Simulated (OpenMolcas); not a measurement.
# Ce²⁺ among point charges: CASSCF levels and susceptibility

Aim: the splitting of the states of Ce²⁺ in the field of 8 point charges, its lowest levels with spin-orbit coupling and its magnetic susceptibility.

Method: state-averaged CASSCF, spin-orbit coupling by RASSI with atomic mean-field integrals. Code: OpenMolcas 26.06.

### Step 1. The atom as given

```
Species                           : Ce²⁺ (cerium, Z = 58, 56 electrons)
Basis                             : ANO-RCC-VTZP [8s7p5d3f2g1h], 104 functions
Scalar Hamiltonian                : DKH2, point nucleus
Inactive shells                   : 1s 2s 2p 3s 3p 3d 4s 4p 4d 5s 5p
Active space                      : 2 electrons in 7 orbitals (4f)
Some configurations of this space : 4f2
Orbitals                          : optimised for the highest spin of each parity, averaged over all roots
```

Outer shells as boxes (Hund's rule):

4f2
```
4f [↑ ][↑ ][  ][  ][  ][  ][  ]
```

The ion sits among 8 point charges of -0.5 e arranged as a square antiprism (D4d), 2.46 Å from the ion, with a polar angle of 58.4° against the regular 57.3°.

The work runs as a chain of OpenMolcas steps in one folder; each step below is one input file. Labels, J, g values, rates, χT and fits are worked out afterwards by a script from the matrices that RASSI stores.

### Step 2. GATEWAY and SEWARD: basis and integrals

Input file a.inp:

```
&GATEWAY
Coord
1

Ce 0.0 0.0 0.0
Basis=ANO-RCC-VTZP
Group=NoSym
NoMove
AngMom=0.0 0.0 0.0
AMFI
XField
8 Angstrom 0
1.936712 0.802213 1.287323 -0.500000
-0.802213 1.936712 1.287323 -0.500000
-1.936712 -0.802213 1.287323 -0.500000
0.802213 -1.936712 1.287323 -0.500000
1.936712 -0.802213 -1.287323 -0.500000
0.802213 1.936712 -1.287323 -0.500000
-1.936712 0.802213 -1.287323 -0.500000
-0.802213 -1.936712 -1.287323 -0.500000
&SEWARD
```

On the command line:

```
OMP_NUM_THREADS=1 MOLCAS_MEM=2252 MOLCAS_PROJECT=a pymolcas a.inp > a.log
```

The program printed:

```text
Basis set label: CE.ANO-RCC...8S7P5D3F2G1H.

      Electronic valence basis set:
      ------------------
      Associated Effective Charge  58.000000 au
      Associated Actual Charge     58.000000 au
      Nuclear Model: Point charge

      Shell  nPrim  nBasis  Cartesian Spherical Contaminant
         s      25       8        X
         p      22       7        X
         d      15       5                 X
         f      11       3                 X
         g       4       2                 X
         h       2       1                 X
                  Relativistic Douglas-Kroll-Hess integrals:
                    - DKH order of Hamiltonian: 2
                    - DKH order of Properties : 0
                  Atomic mean-field integrals
```

### Step 3. Reference wave functions, triplets, 21 roots

Input file a.inp:

```
&RASSCF
FileOrb=start.orb
Symmetry=1
Spin=3
nActEl=2 0 0
Inactive=27
Ras2=7
CIRoot=21 21 1
SDav=21
CIMx=300
Iter=120 100
PrWF=0.3
OrbListing=Nothing
MaxOrb=0
>>> COPY $Project.JobIph JOB001
```

On the command line:

```
OMP_NUM_THREADS=1 MOLCAS_MEM=2252 MOLCAS_PROJECT=a pymolcas a.inp > a.log
```

start.orb holds the contracted functions of the basis, ordered by shell, or the orbitals of the step before.

The program printed, cut to the lines that bear on the results:

```text
[...]
      Number of active orbitals                  7
[...]
      Spin quantum number                      1.0
[...]
      Active orbitals                            7
[...]
      Number of CSFs                            21
      Number of root(s) required                21
[...]
      Convergence after 20 iterations
[...]
      Natural orbitals and occupation numbers for root  1
      sym 1:   0.009561   0.314987   0.675452  -0.000000   0.675452   0.314987   0.009561
      Natural orbitals and occupation numbers for root  2
      sym 1:   0.020265   0.364033   0.615702   0.020265   0.615702   0.364033  -0.000000
      Natural orbitals and occupation numbers for root  3
      sym 1:   0.615702   0.615702   0.000000   0.020265   0.364033   0.364033   0.020265
::    RASSCF root number  1 Total energy:  -8854.44126740
::    RASSCF root number  2 Total energy:  -8854.44118183
::    RASSCF root number  3 Total energy:  -8854.44118183
[...]
::    RASSCF root number 18 Total energy:  -8854.41669009
::    RASSCF root number 19 Total energy:  -8854.33826982
::    RASSCF root number 20 Total energy:  -8854.33811713
::    RASSCF root number 21 Total energy:  -8854.33811713
```

### Step 4. CASSCF: singlets, 28 roots

Input file a.inp:

```
&RASSCF
FileOrb=start.orb
Symmetry=1
Spin=1
nActEl=2 0 0
Inactive=27
Ras2=7
CIRoot=28 28 1
SDav=28
CIMx=300
Iter=120 100
PrWF=0.3
OrbListing=Nothing
MaxOrb=0
CIOnly
>>> COPY $Project.JobIph JOB002
```

On the command line:

```
OMP_NUM_THREADS=1 MOLCAS_MEM=2252 MOLCAS_PROJECT=a pymolcas a.inp > a.log
```

The program printed, cut to the lines that bear on the results:

```text
[...]
      Number of active orbitals                  7
[...]
      Spin quantum number                      0.0
[...]
      Active orbitals                            7
[...]
      Number of CSFs                            28
      Number of root(s) required                28
[...]
      Natural orbitals and occupation numbers for root  1
      sym 1:   0.271348   0.457303   0.271348   0.000000   0.271348   0.457305   0.271348
      Natural orbitals and occupation numbers for root  2
      sym 1:   0.010336   0.621649   0.122897   0.490238   0.010336   0.621648   0.122897
      Natural orbitals and occupation numbers for root  3
      sym 1:   0.142538   0.818128   0.818128   0.039334   0.039334  -0.000000   0.142538
::    RASSCF root number  1 Total energy:  -8854.41650549
::    RASSCF root number  2 Total energy:  -8854.41603468
::    RASSCF root number  3 Total energy:  -8854.41574172
[...]
::    RASSCF root number 25 Total energy:  -8854.34406059
::    RASSCF root number 26 Total energy:  -8854.34333947
::    RASSCF root number 27 Total energy:  -8854.34333947
::    RASSCF root number 28 Total energy:  -8854.20801679
```

CIOnly: the orbitals of an earlier block are kept, and only the CI is solved.

### Step 5. RASSI: spin-orbit coupling between the states

Input file a.inp:

```
&RASSI
NrOfJobIphs=2 21 27
1 2 3 4 5 6 7 8 9 10 11 12 13 14 15 16 17 18 19 20 21
1 2 3 4 5 6 7 8 9 10 11 12 13 14 15 16 17 18 19 20 21 22 23 24 25 26 27
IphNames
JOB001
JOB002
EJob
SpinOrbit
DIPRint=1.0
SOCoupling=1000.0
Subsets=2
Property=9
'ANGMOM' 1 'ANGMOM' 2 'ANGMOM' 3 'MLTPL  1' 1 'MLTPL  1' 2 'MLTPL  1' 3
'AMFI' 1 'AMFI' 2 'AMFI' 3
SOProperty=3
'ANGMOM' 1 'ANGMOM' 2 'ANGMOM' 3
```

On the command line:

```
OMP_NUM_THREADS=1 MOLCAS_MEM=2252 MOLCAS_PROJECT=a pymolcas a.inp > a.log
```

The program printed, cut to the lines that bear on the results:

```text
SPIN-FREE ENERGIES:
  (Shifted by EMIN (a.u.) =      -8854.4412674006)
 SF State       Relative EMIN(au)   Rel lowest level(eV)    D:o, cm**(-1)      L_eff
     1             0.0000000000        0.0000000000              0.0000         4.9
     2             0.0000855657        0.0023283617             18.7795         4.9
     3             0.0000855657        0.0023283617             18.7795         4.9
     4             0.0002602087        0.0070806406             57.1092         4.9
     5             0.0002602110        0.0070807012             57.1097         4.9
     6             0.0004102259        0.0111628164             90.0342         4.9
     7             0.0004102259        0.0111628164             90.0342         4.9
     8             0.0006785868        0.0184652885            148.9326         4.9
     9             0.0007113465        0.0193567234            156.1225         4.9
    10             0.0031389022        0.0854138800            688.9094         4.8
[...]
Eigenvalues of complex Hamiltonian:
   -----------------------------------
  (Shifted by EMIN (a.u.) =      -8854.4412674006)
 SO State       Relative EMIN(au)   Rel lowest level(eV)    D:o, cm**(-1)     J-value
     1            -0.0086103583        0.0000000000              0.0000         3.9
     2            -0.0085357325        0.0020306722             16.3785         3.8
     3            -0.0085357325        0.0020306721             16.3785         3.8
     4            -0.0083885791        0.0060349204             48.6749         3.5
     5            -0.0083885773        0.0060349686             48.6753         3.5
     6            -0.0081324078        0.0130056970            104.8980         2.8
     7            -0.0081324078        0.0130056970            104.8980         2.8
     8            -0.0061735710        0.0663083603            534.8130         1.6
     9            -0.0060251852        0.0703461458            567.3799         1.6
    10            -0.0011676835        0.2025255005           1633.4783         4.9
    11            -0.0011631555        0.2026487137           1634.4721         4.8
[...]
```

These steps took 18 s in all on 1 thread, shared host.

States without spin-orbit coupling:

```tsv
state	degeneracy	E (cm-1)	free-ion L (%)
triplet	1	0	H (100)
triplet	2	19	H (100)
triplet	2	57	H (100)
triplet	2	90	H (100)
triplet	1	149	H (100)
triplet	1	156	H (100)
triplet	2	689	H (100)
triplet	2	4905	F (100)
triplet	2	4920	F (100)
triplet	2	5018	F (100)
triplet	1	5394	F (100)
singlet	1	5435	G (100)
singlet	1	5538	G (100)
singlet	2	5602	G (100)
singlet	2	5693	G (100)
singlet	2	5739	G (100)
singlet	1	6251	G (100)
singlet	1	17180	D (99)
singlet	2	17267	D (100)
singlet	2	18011	D (100)
singlet	2	20715	I (100)
singlet	1	20728	I (99)
singlet	2	20742	I (100)
singlet	2	20855	I (100)
```

With spin-orbit coupling:

```csv
E (cm-1),Degeneracy,2S+1,J,abs mJ (%),g
0.0,1,3,3.92,0 (100),
16.4,2,3,3.91,1 (100),0.00 0.00 1.53
48.7,2,3,3.90,2 (100),0.00 0.00 3.09
104.9,2,3,3.90,3 (100),0.00 0.00 4.71
534.8,1,3,3.88,4 (100),
567.4,1,3,3.87,4 (100),
1633,1,3,4.92,0 (100),
1634,2,3,4.91,1 (100),0.00 0.00 1.94
1647,2,3,4.90,2 (100),0.00 0.00 3.96
1684,2,3,4.90,3 (100),0.00 0.00 5.96
1821,1,3,4.87,4 (100),
1893,1,3,4.85,4 (100),
2162,2,3,4.86,5 (99),0.00 0.00 10.16
3341,1,3,5.91,0 (100),
3349,2,3,5.91,1 (100),0.00 0.00 2.19
3366,2,3,5.90,2 (100),0.00 0.00 4.42
3392,2,3,5.89,3 (99),0.00 0.00 6.58
3433,1,3,5.90,4 (100),
3460,1,3,5.89,4 (100),
3598,2,3,5.87,5 (99),0.00 0.00 11.04
3969,2,3,5.79,6 (99),0.00 0.00 13.46
5551,2,3,1.98,1 (100),0.00 0.00 1.00
5557,2,3,1.98,2 (99),0.00 0.00 2.51
5669,1,3,1.99,0 (100),
```

The table of states holds 24 of 30 computed; the rest, higher up, is left out. Principal g values are given for doublets only; a zero marks a field direction without first-order Zeeman splitting.

Powder χT (cm³ K/mol): 0.26 at 2 K, 0.63 at 5 K, 1.04 at 10 K, 1.32 at 20 K, 1.46 at 50 K, 1.49 at 100 K, 1.51 at 150 K, 1.52 at 200 K, 1.53 at 250 K, 1.54 at 300 K.

Stevens parameters of the J = 4 multiplet, 567 cm⁻¹ wide (cm⁻¹): B20 = 1.118e+01, B40 = 8.532e-02, B60 = 1.209e-03.

### Step 6. What came out

| quantity | value |
| --- | --- |
| method | CASSCF |
| spin-free ground state | triplet, 1-fold in its orbital part |
| first state of the same spin within the active space | triplet at 18.8 cm⁻¹ |
| lowest level | 1-fold |
| next level | 16.4 cm⁻¹ |
| χT at 300 K | 1.54 cm³ K/mol |
| effective moment at 300 K | 3.51 μB |

**Reading.** The spin-free ground state (triplet) comes to 100 % from free-ion H terms and keeps the highest spin of the shell. The singlets rest on orbitals optimised for another spin in at least one step, which raises them against the optimised states. Not all states of the active space went into the spin-orbit step. This is an electrostatic model: the charges have no orbitals.
